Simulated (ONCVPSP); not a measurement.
# Pseudopotential generation for P: ONCV, LDA (Perdew-Wang 92)

Aim: build the potential from the settings below, then test how well it stands in for the atom: other configurations, scattering, ghost states and the plane-wave cutoff that it needs.

Program: ONCVPSP 4.0.1.1 (patched build). Reference atom: LDA (Perdew-Wang 92), scalar-relativistic, spherical and spin-unpolarised. All values are calculated.

## (1) The design

The settings as typed:

```json
{
 "element": "phosphorus (P, Z = 15)",
 "type": "optimised norm-conserving Vanderbilt (ONCV)",
 "frozen core": "[Ne]",
 "valence charge": "5",
 "reference configuration": "3s2 3p3",
 "partial waves": "3s: rc 1.20 bohr, ncon 3, nbas 7, qcut 5.4 1/bohr, local; 3p: rc 1.60 bohr, ncon 4, nbas 7, qcut 5.5 1/bohr, 2 projectors, debl 1.4 Ha; d scattering state at 0.23 Ha: rc 1.20 bohr, ncon 3, nbas 6, qcut 7.6 1/bohr, 1 projector",
 "local potential": "the s channel",
 "core correction": "polynomial model core, fcfact 0.25"
}
```

The nodes and maxima of the atom's own shells, from an earlier all-electron run, set the scale for the radii.

All-electron outer shells of the reference configuration (LDA (PZ), scalar-relativistic, ld1.x):

```
shell  level (eV)  outermost node (bohr)  outermost maximum (bohr)
   2s     -173.14                   0.14                      0.42
   2p     -124.52                      –                      0.35
   3s      -14.02                   0.66                      1.56
   3p       -5.60                   0.64                      1.83
```

## (2) Generating the potential

P.dat reads:

```
# ATOM AND REFERENCE CONFIGURATION
# atsym  z   nc   nv     iexc    psfile
  P 15.00    3    2  -001012      upf
#
#   n    l    f
    1    0    2.00
    2    0    2.00
    2    1    6.00
    3    0    2.00
    3    1    3.00
#
# PSEUDOPOTENTIAL AND OPTIMIZATION
# lmax
    2
#
#   l,   rc,      ep,       ncon, nbas, qcut
    0    1.20    0.00    3    7    5.40
    1    1.60    0.00    4    7    5.50
    2    1.20    0.23    3    6    7.60
#
# LOCAL POTENTIAL
# lloc, lpopt,  rc(5),   dvloc0
    0    5    1.20    0.00
#
# VANDERBILT-KLEINMAN-BYLANDER PROJECTORs
# l, nproj, debl
    0    0    1.90
    1    2    1.40
    2    1    2.20
#
# MODEL CORE CHARGE
# icmod, fcfact, rcfact
    1    0.25    0.00
#
# LOG DERIVATIVE ANALYSIS
# epsh1, epsh2, depsh
   -2.00    5.00    0.02
#
# OUTPUT GRID
# rlmax, drl
    6.00    0.01
#
# TEST CONFIGURATIONS
# ncnf
    4
# nvcnf
#   n    l    f
    2
    3    0    2.00
    3    1    2.00
#
    2
    3    0    2.00
    3    1    1.00
#
    2
    3    0    2.00
    3    1    0.00
#
    2
    3    0    2.00
    3    1    2.50
#
```

On the command line:

```sh
$ oncvpsp.x < P.dat > P.out
```

What the program wrote to P.out (without the consistency checks and plot data):

```text
ONCVPSP  (Optimized Norm-Conservinng Vanderbilt PSeudopotential)
scalar-relativistic version 4.0.1.1, modified

#   n    l    f        energy (Ha)
    1    0    2.00    -7.6293864E+01
    2    0    2.00    -6.3630301E+00
    2    1    6.00    -4.5759359E+00
    3    0    2.00    -5.1509877E-01
    3    1    3.00    -2.0567720E-01

Reference configufation results
  iterations    23
  all-electron total energy (Ha)   -3.40788524D+02

Begin loop to  construct optimized pseudo wave functions
and semi-local pseudopoentials for all angular momenta

Calculating optimized projector #   1

 for l=   0

    Fraction of norm inside rc  0.151199
    Optimizing pswf for qcut=   5.40 a_B^-1,  ecut=  14.60 Ha
    Residual kinetic energy error=  9.03D-04 Ha

    Energy error per electron        Cutoff
         Ha          eV             Ha
         0.01000     0.27211        6.75
         0.00100     0.02721       11.82
         0.00010     0.00272       93.81
         0.00001     0.00027      182.99

   Wellstate for l =  1  n =  4
     eigenvalue =   1.1943
     asymptotic potential =   1.6943
     half-point radius =  3.1465

Calculating optimized projector #   1

 for l=   1

    Fraction of norm inside rc  0.235779
    Optimizing pswf for qcut=   5.49 a_B^-1,  ecut=  15.09 Ha
    Residual kinetic energy error=  9.32D-06 Ha

    Energy error per electron        Cutoff
         Ha          eV             Ha
         0.01000     0.27211        3.07
         0.00100     0.02721        4.87
         0.00010     0.00272       11.59
         0.00001     0.00027       14.99

Calculating optimized projector #   2

 for l=   1

    Fraction of norm inside rc  0.210711
    Optimizing pswf for qcut=   5.49 a_B^-1,  ecut=  15.09 Ha
    Residual kinetic energy error=  1.23D-03 Ha

    Energy error per electron        Cutoff
         Ha          eV             Ha
         0.01000     0.27211        4.51
         0.00100     0.02721       19.57
         0.00010     0.00272       72.39
         0.00001     0.00027       83.90

   Wellstate for l =  2  n =  3
     eigenvalue =   0.2300
     asymptotic potential =   0.7300
     half-point radius =  5.3656

Calculating optimized projector #   1

 for l=   2

    Fraction of norm inside rc  0.045727
    Optimizing pswf for qcut=   7.60 a_B^-1,  ecut=  28.88 Ha
    Residual kinetic energy error=  1.44D-04 Ha

    Energy error per electron        Cutoff
         Ha          eV             Ha
         0.01000     0.27211       12.24
         0.00100     0.02721       21.89
         0.00010     0.00272       30.94
         0.00001     0.00027       89.64

Construct Vanderbilt / Kleinmman-Bylander projectors

B matrix Hermiticity error, ll=   1
   1   2    6.7303E-05

  Orthonormal projector coefficients  7.6515E+00 -2.4280E+00

Model core correction analysis
  based on d2Exc/dn_idn_j

d2excae - all-electron derivatives

   -1.555206D-02   -9.533048D-03
   -9.534232D-03   -5.917853D-03

d2excps - pseudofunction derivatives with no core correction

   -2.052055D-02   -1.258384D-02
   -1.258613D-02   -7.751214D-03

rms 2nd derivative error    3.415715E-03

Polynomial model core charge

d2excps - pseudofunction derivatives with core correction

   -1.608384D-02   -1.000692D-02
   -1.000810D-02   -6.246287D-03

rms 2nd derivative error    4.581918E-04

Pseudoatom total energy   -6.461832

Diagnostic tests using Vanderbilt-Kleinman-Bylander pseudopotentials
  1 or more projectors used as specified by nproj input data

   l    rcore       rmatch      e in        delta e   norm test  slope test

   0   1.2015364   1.2380176  -0.5150988  -0.0000391   0.9999527   1.0001242

   1   1.6011794   1.6497947  -0.2056772   0.0000009   1.0000251   1.0000101
   1   1.6011794   1.6497947   1.1943228   0.0000057   1.0001247   1.0001247

   2   1.2015364   1.2380176   0.2300000   0.0000355   0.9999843   0.9999843

 Testing for bound ghosts
   n   l    E NL Schr. Eq   E Basis Diag.   E Cutoff

   2   1       -0.205676       -0.181073     85.95

 Testing for highly-localized positive-energy ghosts
       l    <radius>/rc     E Basis Diag.   E Cutoff

Test configuration 0

   n   l     f        eae           eps        diff
   1   0  2.0000  -76.29386425
   2   0  2.0000   -6.36303011
   2   1  6.0000   -4.57593588
   3   0  2.0000   -0.51509877   -0.51513783   -3.91D-05
   3   1  3.0000   -0.20567720   -0.20567627    9.32D-07

    Total energies and differences
      AE_ref= -3.40788524D+02  AE_tst= -3.40788524D+02  dif=  0.00D+00
      PS_ref= -6.46183236D+00  PS_tst= -6.46183236D+00  dif= -1.78D-14
      PSP excitation error=  1.78D-14

Test configuration 1

   n   l     f        eae           eps        diff
   1   0  2.0000  -76.69251467
   2   0  2.0000   -6.75345393
   2   1  6.0000   -4.96718825
   3   0  2.0000   -0.85702788   -0.85679803    2.30D-04
   3   1  2.0000   -0.52553780   -0.52529237    2.45D-04

    Total energies and differences
      AE_ref= -3.40788524D+02  AE_tst= -3.40427834D+02  dif=  3.61D-01
      PS_ref= -6.46183236D+00  PS_tst= -6.10120610D+00  dif=  3.61D-01
      PSP excitation error=  6.40D-05

Test configuration 2

   n   l     f        eae           eps        diff
   1   0  2.0000  -77.18409326
   2   0  2.0000   -7.22761437
   2   1  6.0000   -5.44299769
   3   0  2.0000   -1.24992856   -1.24883620    1.09D-03
   3   1  1.0000   -0.89633635   -0.89514403    1.19D-03

    Total energies and differences
      AE_ref= -3.40788524D+02  AE_tst= -3.39720632D+02  dif=  1.07D+00
      PS_ref= -6.46183236D+00  PS_tst= -5.39460303D+00  dif=  1.07D+00
      PSP excitation error=  6.62D-04

Test configuration 3

   n   l     f        eae           eps        diff
   1   0  2.0000  -77.75925623
   2   0  2.0000   -7.77448493
   2   1  6.0000   -5.99247477
   3   0  2.0000   -1.68103356   -1.67811472    2.92D-03

    Total energies and differences
      AE_ref= -3.40788524D+02  AE_tst= -3.38622218D+02  dif=  2.17D+00
      PS_ref= -6.46183236D+00  PS_tst= -4.29830433D+00  dif=  2.16D+00
      PSP excitation error=  2.78D-03

Test configuration 4

   n   l     f        eae           eps        diff
   1   0  2.0000  -76.48065564
   2   0  2.0000   -6.54673647
   2   1  6.0000   -4.75996336
   3   0  2.0000   -0.67861524   -0.67857060    4.46D-05
   3   1  2.5000   -0.35827485   -0.35820737    6.75D-05

    Total energies and differences
      AE_ref= -3.40788524D+02  AE_tst= -3.40648212D+02  dif=  1.40D-01
      PS_ref= -6.46183236D+00  PS_tst= -6.32152524D+00  dif=  1.40D-01
      PSP excitation error=  4.71D-06
```

Run time: 2.9 s. Hardware: 1 thread of Neoverse-N1, shared host.

Partial waves on a coarse radial grid (AE all-electron, PS pseudo):

| r (bohr) | 3p AE | 3p PS |
| --- | --- | --- |
| 0.080 | -0.0980 | 0.0034 |
| 0.160 | -0.2242 | 0.0137 |
| 0.240 | -0.2918 | 0.0305 |
| 0.320 | -0.2966 | 0.0538 |
| 0.400 | -0.2547 | 0.0831 |
| 0.480 | -0.1832 | 0.1180 |
| 0.560 | -0.0952 | 0.1577 |
| 0.640 | -0.0006 | 0.2015 |
| 0.720 | 0.0943 | 0.2484 |
| 0.800 | 0.1852 | 0.2973 |
| 0.880 | 0.2694 | 0.3471 |
| 0.960 | 0.3456 | 0.3964 |
| 1.040 | 0.4131 | 0.4441 |
| 1.120 | 0.4718 | 0.4892 |
| 1.200 | 0.5219 | 0.5305 |
| 1.280 | 0.5637 | 0.5673 |
| 1.360 | 0.5979 | 0.5990 |
| 1.440 | 0.6249 | 0.6251 |
| 1.520 | 0.6456 | 0.6456 |
| 1.600 | 0.6604 | 0.6604 |
| 1.680 | 0.6701 | 0.6701 |
| 1.760 | 0.6753 | 0.6753 |
| 1.840 | 0.6765 | 0.6765 |
| 1.920 | 0.6743 | 0.6743 |
| 2.000 | 0.6691 | 0.6691 |
| 2.080 | 0.6615 | 0.6615 |

Densities times 4π (e/bohr³); a dash where the program caps the true core:

| r (bohr) | pseudo valence | true core | model core |
| --- | --- | --- | --- |
| 0.080 | 0.09858 | – | 11.74 |
| 0.240 | 0.1779 | – | 11.5 |
| 0.400 | 0.3255 | – | 10.43 |
| 0.560 | 0.5345 | – | 8.288 |
| 0.720 | 0.7805 | 11.65 | 5.514 |
| 0.880 | 1 | 3.868 | 2.929 |
| 1.040 | 1.16 | 1.238 | 1.194 |
| 1.200 | 1.248 | 0.3964 | 0.3964 |
| 1.360 | 1.212 | 0.1274 | 0.1274 |
| 1.520 | 1.082 | 0.04125 | 0.04125 |
| 1.680 | 0.9135 | 0.01344 | 0.01344 |
| 1.840 | 0.7427 | 0.004415 | 0.004415 |
| 2.000 | 0.5889 | 0.001461 | 0.001461 |

## (3) Transferability, from the output's test configurations

The tests as a table, with energies relative to 3s2 3p3.

```tsv
valence configuration	charge	ΔE all-electron (eV)	error AE − PS (meV)
3s2 3p2	+1	9.815	+1.7
3s2 3p1	+2	29.059	+18
3s2 3p0	+3	58.948	+76
3s2 3p2.5	+0.5	3.818	+0.1
```

## (4) Logarithmic derivatives

Taken from the files of the generation run. The phase is arctan(r·R′/R) of the radial function R, unwrapped, with energies in Ha. A pole is an energy at which the radial function vanishes at the test radius. The pseudo phase is shifted by a multiple of π to meet the all-electron one at the reference energy. Levels narrower than the energy grid can be missing from the poles. The last column is the largest difference on the grid between −0.5 and +0.5 Ha.

| channel | radius (bohr) | reference (Ha) | poles AE | poles PS | window around the reference with phases within 0.05 rad (Ha) | largest difference near zero (rad) |
| --- | --- | --- | --- | --- | --- | --- |
| s | 1.22 | -0.52 | none | 4.62 | below 1.5 | 0.021 |
| p | 1.62 | -0.21 | 2.50 | 2.49 | below 4.5 | 0.000 |
| d | 1.22 | 0.23 | none | none | below 4.2 | 0.003 |

Phases (rad) along the scan:

| E (Ha) | s AE | s PS | d AE | d PS |
| --- | --- | --- | --- | --- |
| -1.98 | 0.816 | 0.787 | 0.989 | 0.997 |
| -1.62 | 0.688 | 0.666 | 0.923 | 0.932 |
| -1.26 | 0.520 | 0.507 | 0.839 | 0.846 |
| -0.90 | 0.302 | 0.298 | 0.727 | 0.733 |
| -0.54 | 0.038 | 0.037 | 0.576 | 0.580 |
| -0.18 | -0.247 | -0.252 | 0.371 | 0.373 |
| 0.18 | -0.512 | -0.527 | 0.106 | 0.106 |
| 0.54 | -0.730 | -0.757 | -0.203 | -0.202 |
| 0.90 | -0.898 | -0.935 | -0.506 | -0.500 |
| 1.26 | -1.026 | -1.071 | -0.759 | -0.746 |
| 1.62 | -1.124 | -1.175 | -0.951 | -0.932 |
| 1.98 | -1.200 | -1.256 | -1.093 | -1.070 |
| 2.34 | -1.260 | -1.321 | -1.200 | -1.172 |
| 2.70 | -1.310 | -1.375 | -1.282 | -1.251 |
| 3.06 | -1.351 | -1.421 | -1.348 | -1.312 |
| 3.42 | -1.386 | -1.461 | -1.401 | -1.361 |
| 3.78 | -1.416 | -1.496 | -1.446 | -1.402 |
| 4.14 | -1.442 | -1.529 | -1.486 | -1.436 |
| 4.50 | -1.465 | -1.560 | -1.520 | -1.466 |
| 4.86 | -1.486 | -1.591 | -1.552 | -1.491 |

## (5) Convergence and ghost test

From the same output: the cutoffs (Ha) at which the residual kinetic energy of the hardest occupied pseudo-wave falls to 1 and 0.1 mHa per electron are 12 Ha and 94 Ha.

The program's own ghost test: no bound ghost flagged; no localised positive-energy state flagged.

Cutoff (Ha) at which the first wave of each channel reaches a given error (Ha per electron):

| error | s | p | d |
| --- | --- | --- | --- |
| 1.0e-02 | 6.7 | 3.1 | 12.2 |
| 3.2e-03 | 8.5 | 3.8 | 17.2 |
| 1.0e-03 | 11.8 | 4.9 | 21.9 |
| 3.2e-04 | 53.8 | 9.2 | 25.9 |
| 1.0e-04 | 93.8 | 11.6 | 30.9 |
| 3.2e-05 | 120.8 | 13.4 | 71.9 |
| 1.0e-05 | 183.0 | 15.0 | 89.6 |

## (6) What came out

```
                                                quantity                 value
  cutoffs for 1 and 0.1 mHa per electron, occupied waves       12 Ha and 94 Ha
                                            bound ghosts            none found
                                          GHOST(+) flags    none at low energy
                            largest test error (AE − PS)  +76 meV, for 3s2 3p0
largest phase difference near zero energy, channels read             0.021 rad
 rms error of d²Exc/dn², without and with the model core     3.42 and 0.46 mHa
```

In words: The worst unpolarised test, 3s2 3p0, is off by 76 meV on 58.9 eV; by total energies transferability rates as fair. That test lies far up in energy; among those under 40 eV, nearer to bonding, the largest error is 18 meV. It counts as soft on the atom at that tolerance, with 12 Ha needed at the looser tolerance. The tighter tolerance needs 94 Ha, and converged work needs a cutoff nearer that. At the looser tolerance the 3s wave is the slowest; 3p needs 5 Ha. That counts occupied waves only; other projectors can need more. No bound ghost shows below the valence levels. Near zero energy the phases of the channels with partial waves agree within 0.021 rad. These are tests on the free atom; a crystal test is still owed.
